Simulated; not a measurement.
# SiSb3: one candidate structure, part 4 of 4

Aim: relax SiSb3 from this start, anti-K3N type (P6_3/mcm, No. 193), and see where it ends.

DFT PBE, scalar-relativistic, plane waves, PAW. Earlier steps stand in the parts before.

### 5 The relaxation (candidate A)

input.yaml

```yaml
crystal:
  lattice:
    - [5.7731849873, 0.0, 0.0]
    - [-2.8865924937, 4.9997248598, 0.0]
    - [0.0, 0.0, 7.3229970843]
  atoms:
    - { symbol: Si, position: [0.0, 0.0, 0.0] }
    - { symbol: Si, position: [0.0, 0.0, 0.5] }
    - { symbol: Sb, position: [0.3670754187, 0.0, 0.25] }
    - { symbol: Sb, position: [0.3670754187, 0.3670754187, 0.75] }
    - { symbol: Sb, position: [0.0, 0.3670754187, 0.25] }
    - { symbol: Sb, position: [0.6329245813, 0.0, 0.75] }
    - { symbol: Sb, position: [0.6329245813, 0.6329245813, 0.25] }
    - { symbol: Sb, position: [0.0, 0.6329245813, 0.75] }
basis:
  ecutwfc: 420
kpoints:
  mp_grid: { grid: [6, 6, 6] }
hamiltonian:
  xc: pbe
scf:
  occupations: { method: gaussian, width: 0.1 }
output:
  forces: true
  stress: true
  eigenvalues: true
  write_density: true
  write_potential: true
  elf: true
  volumetric_format: npy
relax:
  adjacent_minimum: "off"
  f_tol: 0.01
  max_steps: 80
  cell: { stress_tol: 0.05 }
```

The run is started by

```bash
$ dft run input.yaml --threads 1 --pin off --max-ram 2560MiB --backend cpu --events-out ev --progress --plain --runs-dir out
```

Log:

```text
Warning: RAYON_NUM_THREADS=1 ignored (pool sized by the plan → 1); use --threads N
Engine: dft, x86_64-unknown-linux-gnu
Pseudopotentials: kind: paw
Pseudopotential: Si, paw, valence charge 4, recommended cutoff 420 eV (normal), Si.paw
Pseudopotential: Sb, paw, valence charge 15, recommended cutoff 420 eV (normal), Sb.paw
Functional definition: PBE
  parameter kappa = 0.804
  parameter beta = 0.06672455060314922
  exchange = pbe_x(kappa = kappa, mu = beta*pi^2/3)
  correlation = pbe_c(beta = beta)
Crystal: 8 atoms, lattice volume = 211.373 Å³
Basis set: ecut = 420 eV, 4177 PW (Γ), exchange–correlation on 80×80×100 points (8 copies of the dense FFT grid, shifted against one another)
Bands: 59, of which v1, the nominal top of the filled ones, is band 49 counted from 1 (48 counted from 0)
Symmetry: 24 space group operations
Space group: P63/mcm (ITA 193), of the structure as read, at distance tolerance 6.0e-5 Å
k-points: 28 of 216
Non-local potential: Si, projectors of the file, l = 0: 2, l = 1: 2, l = 2: 2
Non-local potential: Sb, projectors of the file, l = 0: 2, l = 1: 2, l = 2: 2, l = 3: 2
PAW form: soft (Blöchl's): semilocal exchange-correlation on the pseudo side does not see the compensation charge
PAW one-centre angular grid: Si, 110 points (default); XC on 64 Gauss nodes
PAW one-centre angular grid: Sb, 590 points (default); XC on 64 Gauss nodes
Initial density: superposition of atomic densities (neutral atoms: chi_scale 0, normalization atom), corrected by the library's trained network
Initial wavefunctions: pseudopotential atomic-orbital guess
Functional: x = pbe(κ = 0.804, μ = 0.2195149727645171), c = pbe(β = 0.06672455060314922)
SCF iter   1: F=—  HF=-40176.141058 eV  |F-HF|=—  |Δ(HF+E_count)|=         —  Δρ=2.05e-3  dr2=1.06e-2  ethr=1.77e-3  ⟨swp⟩=8.4  Hψ=6902  notcnv=0
preconditioner: auto → Kerker (q_TF=auto, 2.400 Å⁻¹)  [metal: Δε(μ)=0.063 eV  Ē_g=7.429 eV  σ=0.100 eV  W_gap=0.34  n_scr=52 (ndim 8)  ℏωp=15.7 eV  f_vac=0.000  D(μ)=5.57/eV (n_scr^D=40)]
SCF iter   2: F=—  HF=-40176.137921 eV  |F-HF|=—  |Δ(HF+E_count)|=   3.14e-3  Δρ=1.19e-3  dr2=3.50e-3  ethr=1.08e-5  ⟨swp⟩=2.0  Hψ=3269  notcnv=0  defer=2
SCF iter   3: F=—  HF=-40176.137723 eV  |F-HF|=—  |Δ(HF+E_count)|=   1.98e-4  Δρ=4.87e-4  dr2=6.08e-4  ethr=3.57e-6  ⟨swp⟩=3.0  Hψ=3058  notcnv=0  defer=2
SCF iter   4: F=—  HF=-40176.137576 eV  |F-HF|=—  |Δ(HF+E_count)|=   1.47e-4  Δρ=2.23e-4  dr2=1.02e-4  ethr=6.20e-7  ⟨swp⟩=2.1  Hψ=1866  notcnv=0  defer=2
SCF iter   5: F=—  HF=-40176.137546 eV  |F-HF|=—  |Δ(HF+E_count)|=   3.05e-5  Δρ=5.16e-5  dr2=8.81e-6  ethr=1.04e-7  ⟨swp⟩=2.0  Hψ=2938  notcnv=0  defer=2
SCF iter   6: F=—  HF=-40176.137532 eV  |F-HF|=—  |Δ(HF+E_count)|=   1.39e-5  Δρ=2.05e-5  dr2=7.89e-7  ethr=8.99e-9  ⟨swp⟩=2.0  Hψ=2104  notcnv=0  defer=2
SCF iter   7: F=-40176.137532 eV  HF=-40176.137532 eV  |F-HF|=4.64e-9  |Δ(HF+E_count)|=   8.26e-8  Δρ=3.27e-6  dr2=2.65e-8  ethr=1.02e-10  ⟨swp⟩=12.6  Hψ=12563  notcnv=0
SCF 1 converged in 7 iterations: F = -40176.137532 eV  dr2 = 2.65e-8
relax step   1: F+E_penalty+E_count = -40176.13753159 eV  Δ(F+E_penalty+E_count) = +0.000e0 eV  max|allowed force component| = 8.939e-3 eV/Å  Δτ_max = 0.0000 Å  P = +0.005 GPa  Ω = 211.373 Å³  (7 SCF iters, dr2 threshold 1.00e-7 eV, accepted)
Crystal: 8 atoms, lattice volume = 211.509 Å³
Basis set: ecut = 420 eV, 4189 PW (Γ), exchange–correlation on 80×80×100 points (8 copies of the dense FFT grid, shifted against one another)
Initial density: handed on by an earlier stage of this run
Initial wavefunctions: those handed on with the density
iter 1 solved again at ethr=2.34e-7 eV; its pass at ethr=3.10e-3 eV (dr2=2.29e-4 eV) is discarded
SCF iter   1: F=—  HF=-40176.137911 eV  |F-HF|=—  |Δ(HF+E_count)|=         —  Δρ=2.44e-4  dr2=2.65e-4  ethr=2.34e-7  ⟨swp⟩=3.0  Hψ=7951  notcnv=0
preconditioner: auto → Kerker (q_TF=auto, 2.400 Å⁻¹)  [metal: Δε(μ)=0.049 eV  Ē_g=7.433 eV  σ=0.100 eV  W_gap=0.27  n_scr=52 (ndim 8)  ℏωp=15.7 eV  f_vac=0.000  D(μ)=5.38/eV (n_scr^D=34)]
SCF iter   2: F=—  HF=-40176.137868 eV  |F-HF|=—  |Δ(HF+E_count)|=   4.23e-5  Δρ=1.48e-4  dr2=9.07e-5  ethr=2.34e-7  ⟨swp⟩=1.6  Hψ=1682  notcnv=0
SCF iter   3: F=—  HF=-40176.137863 eV  |F-HF|=—  |Δ(HF+E_count)|=   5.22e-6  Δρ=3.01e-5  dr2=2.79e-6  ethr=9.25e-8  ⟨swp⟩=2.0  Hψ=1991  notcnv=0
SCF iter   4: F=—  HF=-40176.137840 eV  |F-HF|=—  |Δ(HF+E_count)|=   2.35e-5  Δρ=9.61e-6  dr2=3.03e-7  ethr=2.85e-9  ⟨swp⟩=2.9  Hψ=3192  notcnv=0
SCF iter   5: F=-40176.137840 eV  HF=-40176.137840 eV  |F-HF|=8.64e-9  |Δ(HF+E_count)|=   2.31e-8  Δρ=3.10e-6  dr2=4.15e-8  ethr=9.03e-11  ⟨swp⟩=11.5  Hψ=11033  notcnv=0
SCF 2 converged in 5 iterations: F = -40176.137840 eV  dr2 = 4.15e-8
relax step   2: F+E_penalty+E_count = -40176.13783957 eV  Δ(F+E_penalty+E_count) = -3.080e-4 eV  max|allowed force component| = 3.791e-4 eV/Å  Δτ_max = 0.0006 Å  P = +0.065 GPa  Ω = 211.509 Å³  energy of the carried Pulay correction = -2.345e-5 eV  (5 SCF iters, dr2 threshold 8.85e-8 eV, accepted)
Crystal: 8 atoms, lattice volume = 211.676 Å³
iter 1 solved again at ethr=2.10e-8 eV; its pass at ethr=3.10e-3 eV (dr2=2.06e-5 eV) is discarded
SCF iter   1: F=—  HF=-40176.137954 eV  |F-HF|=—  |Δ(HF+E_count)|=         —  Δρ=7.59e-5  dr2=1.41e-5  ethr=2.10e-8  ⟨swp⟩=3.0  Hψ=7899  notcnv=0
preconditioner: auto → Kerker (q_TF=auto, 2.400 Å⁻¹)  [metal: Δε(μ)=0.055 eV  Ē_g=7.427 eV  σ=0.100 eV  W_gap=0.30  n_scr=52 (ndim 8)  ℏωp=15.7 eV  f_vac=0.000  D(μ)=5.49/eV (n_scr^D=34)]
SCF iter   2: F=—  HF=-40176.137967 eV  |F-HF|=—  |Δ(HF+E_count)|=   1.31e-5  Δρ=4.89e-5  dr2=6.15e-6  ethr=1.44e-8  ⟨swp⟩=1.0  Hψ=1652  notcnv=0
SCF iter   3: F=—  HF=-40176.137966 eV  |F-HF|=—  |Δ(HF+E_count)|=   5.03e-7  Δρ=7.71e-6  dr2=2.47e-7  ethr=6.28e-9  ⟨swp⟩=2.1  Hψ=1926  notcnv=0
SCF iter   4: F=—  HF=-40176.137966 eV  |F-HF|=—  |Δ(HF+E_count)|=   3.60e-9  Δρ=3.16e-6  dr2=4.67e-8  ethr=3.64e-11  ⟨swp⟩=11.2  Hψ=11021  notcnv=0
SCF iter   5: F=-40176.137966 eV  HF=-40176.137966 eV  |F-HF|=1.46e-11  |Δ(HF+E_count)|=   3.99e-9  Δρ=9.96e-7  dr2=4.04e-9  ethr=3.64e-11  ⟨swp⟩=8.0  Hψ=8931  notcnv=0
SCF 3 converged in 5 iterations: F = -40176.137966 eV  dr2 = 4.04e-9
relax step   3: F+E_penalty+E_count = -40176.13796620 eV  Δ(F+E_penalty+E_count) = -1.266e-4 eV  max|allowed force component| = 2.875e-3 eV/Å  Δτ_max = 0.0008 Å  P = -0.021 GPa  Ω = 211.676 Å³  energy of the carried Pulay correction = -5.979e-5 eV  (5 SCF iters, dr2 threshold 3.57e-8 eV, accepted)
Initial wavefunctions: pseudopotential atomic-orbital guess (no wavefunctions were taken with the density)
iter 1 solved again at ethr=5.88e-7 eV; its pass at ethr=3.10e-3 eV (dr2=5.77e-4 eV) is discarded
SCF iter   1: F=—  HF=-40176.138038 eV  |F-HF|=—  |Δ(HF+E_count)|=         —  Δρ=3.92e-6  dr2=2.23e-8  ethr=5.88e-7  ⟨swp⟩=3.0  Hψ=10440  notcnv=0
eigensolver tolerance schedule: the retry pair's looser diagonalisation over-reported the residual by 25893.09 of it (diagonalisation noise at an unbounded share of the residual, at the tolerance the schedule requests for it); recorded, not acted on — ethr = c·dr2/N_el stays at c = 1.0e-1
SCF iter   2: F=—  HF=-40176.138028 eV  |F-HF|=—  |Δ(HF+E_count)|=   9.68e-6  Δρ=1.95e-6  dr2=5.03e-9  ethr=2.27e-11  ⟨swp⟩=4.0  Hψ=4590  notcnv=0
SCF iter   3: F=—  HF=-40176.138028 eV  |F-HF|=—  |Δ(HF+E_count)|=   2.10e-9  Δρ=1.33e-6  dr2=2.75e-9  ethr=5.14e-12  ⟨swp⟩=1.0  Hψ=1652  notcnv=0
SCF iter   4: F=—  HF=-40176.138028 eV  |F-HF|=—  |Δ(HF+E_count)|=   2.22e-9  Δρ=2.38e-7  dr2=3.29e-10  ethr=2.80e-12  ⟨swp⟩=2.0  Hψ=2171  notcnv=0
SCF iter   5: F=—  HF=-40176.138028 eV  |F-HF|=—  |Δ(HF+E_count)|=  7.28e-11  Δρ=2.41e-7  dr2=1.58e-10  ethr=1.00e-12  ⟨swp⟩=1.2  Hψ=1659  notcnv=0
SCF iter   6: F=-40176.138028 eV  HF=-40176.138028 eV  |F-HF|=2.18e-11  |Δ(HF+E_count)|=  7.28e-12  Δρ=1.15e-7  dr2=3.74e-11  ethr=1.00e-12  ⟨swp⟩=7.7  Hψ=7653  notcnv=0
SCF 4 converged in 6 iterations: F = -40176.138028 eV  dr2 = 3.74e-11
relax step   4: F+E_penalty+E_count = -40176.13802794 eV  Δ(F+E_penalty+E_count) = -6.174e-5 eV  max|allowed force component| = 2.876e-3 eV/Å  Δτ_max = 0.0000 Å  P = -0.021 GPa  Ω = 211.676 Å³  stress off target by 2.22e-2 GPa  SCF on the basis re-selected at this cell (its energy is not comparable with the rows above)  (6 SCF iters)
basis re-selected at this cell: Δ(F+E_penalty+E_count) = -6.174e-5 eV, ΔP = -0.000 GPa vs the last step (what re-selecting the basis moved, of the pressure what is left beyond the Pulay correction that the steps carried, after the strain that the cell walked since its last selection, with what the two solves' SCF thresholds leave and, on support functions, any second-order correction that the steps lacked; it is no measure of the basis error at this ecutwfc). This SCF's stress stands 2.22e-2 GPa from its target on what of the cell is left free (relax.cell.stress_tol is 5.00e-2 GPa) and its largest allowed force component is 2.88e-3 eV/Å (relax.f_tol is 1.00e-2 eV/Å): within both
SCF converged after 6 iterations
Free energy (F): -40176.138028 eV
Harris-Foulkes:  -40176.138028 eV  (|F-HF|=2.18e-11)
Internal energy: -40176.110589 eV  (E = F + TS)
E sigma→0 (E₀):  -40176.124308 eV
Entropy (-TS):   -0.027439 eV (-3.430 meV/atom)
Fermi energy:    9.710021 eV
--- Per-component energies (eV) ---
  E_band       = -980.934884
  E_kinetic    = 1318.433009
  E_local      = -9748.104920  (includes V_loc(G=0)·N_el)
  E_nonlocal   = 2223.273904
  E_hartree    = 4432.199331
  E_xc         = -940.084624
  E_vxc        = -669.757600  (∫ρ·V_xc dr)
  E_paw        = -28475.781686  (= ΣΔE_a)
  E_vpaw       = -2969.177793  (= ΣTr[D̂ρ^β])
  E_aug_tail   = 0.000005  (compensation charges beyond the density's cutoff)
  E_ewald      = -8986.045608
  E_smearing   = -0.027439  (= −TS)
  E_closure    = -0.000000  (closes the sum)
  Σ components = -40176.138028   (vs F -40176.138028, Δ=0.00e0)
--- Forces (eV/Å), atoms counted from 1 ---
  atom   1  Si    -0.00000000     0.00000000    -0.00000000
  atom   2  Si     0.00000000    -0.00000000    -0.00000000
  atom   3  Sb    -0.00287581    -0.00000000     0.00000000
  atom   4  Sb    -0.00143790    -0.00249052     0.00000000
  atom   5  Sb     0.00143790    -0.00249052    -0.00000000
  atom   6  Sb     0.00287581     0.00000000    -0.00000000
  atom   7  Sb     0.00143790     0.00249052    -0.00000000
  atom   8  Sb    -0.00143790     0.00249052     0.00000000
  max |Σ_I F_I| component: 1.43e-17 eV/Å
--- Stress (GPa, compression-positive) ---
       -0.022248      -0.000000       0.000000
       -0.000000      -0.022248       0.000000
        0.000000       0.000000      -0.018557
  P = ⅓ Tr σ = -0.0210 GPa (-0.210 kbar)
--- Band table (eV; the first three rows and the last of 28) ---
  k-point 0: bands = ["-19.3539", "-19.3539", "-19.3538", "-19.3538", "-19.3329", "-19.3288", "-19.3024", "-19.3018", "-19.2999", "-19.2999", "-19.2997", "-19.2997", "-19.2985", "-19.2919", "-19.2714", "-19.2714", "-19.2701", "-19.2701", "-19.2495", "-19.2453", "-19.2431", "-19.2356", "-19.2344", "-19.2344", "-19.2325", "-19.2325", "-19.2126", "-19.2126", "-19.2088", "-19.2088", "-2.8311", "-1.4097", "1.6592", "1.9286", "1.9286", "2.0673", "2.0673", "2.9737", "5.6197", "5.8249", "6.0127", "6.0127", "6.4486", "6.5838", "6.5838", "7.4276", "7.4276", "8.0667", "8.1478", "9.1073", "9.1073", "11.2545", "13.4018", "13.4372", "13.4372", "13.5323", "14.3042", "14.3042", "14.9129"]
  k-point 1: bands = ["-19.3539", "-19.3539", "-19.3539", "-19.3539", "-19.3326", "-19.3291", "-19.3024", "-19.3019", "-19.2999", "-19.2999", "-19.2997", "-19.2997", "-19.2981", "-19.2923", "-19.2714", "-19.2714", "-19.2703", "-19.2703", "-19.2492", "-19.2457", "-19.2424", "-19.2361", "-19.2343", "-19.2343", "-19.2327", "-19.2327", "-19.2123", "-19.2123", "-19.2090", "-19.2090", "-2.7675", "-1.5685", "1.8916", "1.9450", "1.9450", "2.0661", "2.0661", "2.9882", "5.6658", "5.6850", "5.9361", "5.9361", "6.2778", "6.2778", "6.3804", "7.5280", "7.8989", "7.8989", "8.4128", "9.2939", "9.2939", "11.9126", "13.0060", "13.0567", "13.0567", "13.6149", "14.1015", "14.1015", "14.6117"]
  k-point 2: bands = ["-19.3539", "-19.3539", "-19.3539", "-19.3539", "-19.3319", "-19.3298", "-19.3023", "-19.3020", "-19.2998", "-19.2998", "-19.2998", "-19.2998", "-19.2969", "-19.2935", "-19.2713", "-19.2713", "-19.2706", "-19.2706", "-19.2486", "-19.2466", "-19.2409", "-19.2373", "-19.2341", "-19.2341", "-19.2332", "-19.2332", "-19.2113", "-19.2113", "-19.2094", "-19.2094", "-2.5806", "-1.9185", "1.9855", "1.9855", "2.0565", "2.0565", "2.4020", "2.9893", "5.5303", "5.7970", "5.8042", "5.8042", "5.9299", "5.9299", "6.2059", "6.4998", "8.7089", "8.7089", "9.2381", "9.6165", "9.6165", "11.4660", "12.4094", "12.4094", "13.2138", "13.2138", "13.8573", "14.2232", "14.5745"]
  k-point 27: bands = ["-19.3780", "-19.3780", "-19.3780", "-19.3780", "-19.3462", "-19.3462", "-19.3069", "-19.3069", "-19.2842", "-19.2842", "-19.2842", "-19.2842", "-19.2643", "-19.2643", "-19.2643", "-19.2643", "-19.2616", "-19.2616", "-19.2478", "-19.2478", "-19.2336", "-19.2336", "-19.2336", "-19.2336", "-19.2272", "-19.2272", "-19.2272", "-19.2272", "-19.2131", "-19.2131", "-0.7323", "-0.7323", "-0.1577", "-0.1577", "-0.1577", "-0.1577", "4.1152", "4.1152", "6.5390", "6.5390", "6.5390", "6.5390", "6.7538", "6.7538", "7.8096", "7.8096", "7.8096", "7.8096", "11.2946", "11.2946", "11.2946", "11.2946", "11.9288", "11.9288", "12.3697", "12.3697", "13.8341", "13.8341", "13.8341"]
--- Relaxed structure (3 steps of the walk, 3 accepted, 1 SCFs on fresh bases) ---
  F+E_penalty+E_count = -40176.13802794 eV   max|allowed force component| = 2.876e-3 eV/Å   (the final SCF, on the basis selected at the relaxed cell)
  cell:  # Å, volume = 211.6764 Å³
    - [5.768032931011177, 2.8841624939327687e-11, -1.2447913491280689e-30]
    - [-2.8840164655305665, 4.995263048106474, -2.1559326515266845e-19]
    - [0.0, -3.157751469114871e-19, 7.346597708668611]
  atoms:
    - { symbol: Si, position: [5.447382819585629e-22, 8.13196377973144e-21, 2.6197016856047983e-36] }
    - { symbol: Si, position: [5.447382819585667e-22, 8.131963779731444e-21, 0.5] }
    - { symbol: Sb, position: [0.3671201466499555, 1.1840477514932596e-20, 0.25] }
    - { symbol: Sb, position: [0.3671201466499556, 0.3671201466499556, 0.75] }
    - { symbol: Sb, position: [7.90186482354041e-21, 0.3671201466499555, 0.25] }
    - { symbol: Sb, position: [0.6328798533500445, 4.423449380586352e-21, 0.75] }
    - { symbol: Sb, position: [0.6328798533500444, 0.6328798533500444, 0.25] }
    - { symbol: Sb, position: [-1.1099859686804503e-16, 0.6328798533500443, 0.75] }
```

Wall time 48 s (1 thread of Intel Xeon 6975P-C (Granite Rapids), shared host); peak memory 0.66 GiB.

Step by step:

```csv
step,energy from step 1 (eV/cell),largest force component (eV/Å),pressure (GPa),volume (Å³)
1,0.0000,0.0089,0.00,211.37
2,-0.0003,0.0004,0.07,211.51
3,-0.0004,0.0029,-0.02,211.68
4,-0.0005,0.0029,-0.02,211.68
```

Step 1 is the start. Step 4 repeats the geometry before it on a plane-wave basis chosen anew for that cell, so its energy need not be comparable with the rows above.

|  | before | after | change |
| --- | --- | --- | --- |
| a (Å) | 5.773 | 5.768 | -0.1 % |
| b (Å) | 5.773 | 5.768 | -0.1 % |
| c (Å) | 7.323 | 7.347 | +0.3 % |
| volume (Å³/atom) | 26.42 | 26.46 | +0.1 % |
| shortest distance (Å) | 2.800 | 2.803 | +0.1 % |
| space group (0.01 Å) | P6_3/mcm | P6_3/mcm | same |

Forces and stress were held to the start's 24 operations: a distortion of lower symmetry was not tested.

Density in a lattice plane of the grid's cell (edges 5.77 and 7.35 Å, at 0.000 of the third edge), which holds Si and Sb.

Values in e/Å³, 12 rows by 10 columns:
```
 0.34  0.36  0.17  0.07  0.07  0.15  0.26  0.29  0.31  0.40
 0.22  0.19  0.12  0.09  0.16  0.59  2.68  1.77  0.43  0.24
 0.11  0.12  0.11  0.11  0.23  1.48 17.21  9.61  0.61  0.16
 0.22  0.19  0.12  0.09  0.16  0.60  2.75  1.80  0.44  0.24
 0.33  0.36  0.17  0.07  0.07  0.15  0.27  0.29  0.31  0.40
 0.05  0.31  0.23  0.10  0.07  0.07  0.07  0.10  0.23  0.31
 0.33  0.40  0.31  0.29  0.27  0.15  0.07  0.07  0.17  0.36
 0.22  0.24  0.44  1.80  2.75  0.60  0.16  0.09  0.12  0.19
 0.11  0.16  0.61  9.61 17.21  1.48  0.23  0.11  0.11  0.12
 0.22  0.24  0.43  1.77  2.68  0.59  0.16  0.09  0.12  0.19
 0.34  0.40  0.31  0.29  0.26  0.15  0.07  0.07  0.17  0.36
 0.04  0.31  0.23  0.10  0.07  0.06  0.07  0.10  0.23  0.31
```
Columns run along the first of these edges and rows up along the second, over one cell in 10 and 12 even steps from the bottom left corner. Atoms in the plane (fractional): Si at (0.00, 0.00), Si at (0.00, 0.50), Sb at (0.37, 0.25), Sb at (0.63, 0.75).

ELF in the same plane.

Ten even steps from ' ' (0.00) to '@' (0.80):
```
==++####==::......--++****##%%@@@@**
##%%%%**--....::==****++++**%%@@@@%%
####**==::....==**++==----==**######
----::::....::++++==..    ::==++==--
............--++++--        --==--..
----::::....::++++==..    ::==++==--
####**==::....==**++==----==**######
##%%%%**--....::==****++**##%%@@@@%%
++++####==::....::--++******%%@@@@**
%%++**%%**--::::......::::--**%%**++
++**@@@@%%******++--::....::==####++
##%%@@@@%%##**++****==::....--**%%%%
########**==----==++**==....::==**##
----==++==::    ..==++++::....::::--
....--==--        --++++--..........
----==++==::    ..==++++::....::::--
########**==----==++**==....::==**##
##%%@@@@%%**++++****==::....--**%%%%
==**@@@@%%##****++--......::==####++
%%++**%%**--::::......::::--**%%**++
```
Columns run along the first of these edges and rows up along the second, over one cell in 18 and 20 even steps from the bottom left corner. Atoms in the plane (fractional): Si at (0.00, 0.00), Si at (0.00, 0.50), Sb at (0.37, 0.25), Sb at (0.63, 0.75).

Both are smooth fields of the valence electrons: close to the nuclei they are not physical.

The highest ELF values outside the cores: 0.82 on the Si–Sb line, 1.0 Å from Si; 0.55 beside Sb, off the lines to its neighbours, 1.3 Å from Sb; 0.50 on the Sb–Sb line, 1.3 Å from Sb.

### 6 Results

The summary covers parts 1 to 4.

Formation energies count from the elements, computed with the same settings in runs not shown here.

Rows marked E are candidates relaxed earlier by the same steps.

| candidate | start | space group at the end | atoms | volume (Å³/atom) | energy above the lowest (meV/atom) | gap on the mesh (eV) | formation energy (eV/atom) |
| --- | --- | --- | --- | --- | --- | --- | --- |
| A | anti-K3N type (P6_3/mcm, No. 193) | P6_3/mcm | 8 | 26.46 | 0.0 | 0.00 | +0.303 |
| E1 | ReO3 type (Pm-3m, No. 221) | Pm-3m | 4 | 37.05 | 509.2 | 0.00 | +0.812 |

**Reading.** A (P6_3/mcm) is lowest, 509 meV/atom under E1. Other structures, not tried here, may lie lower. The lowest formation energy here, +0.30 eV/atom, is positive, so the elements lie lower than the structures tried; another structure of the compound can lie lower. Spin-orbit coupling is left out for Sb.
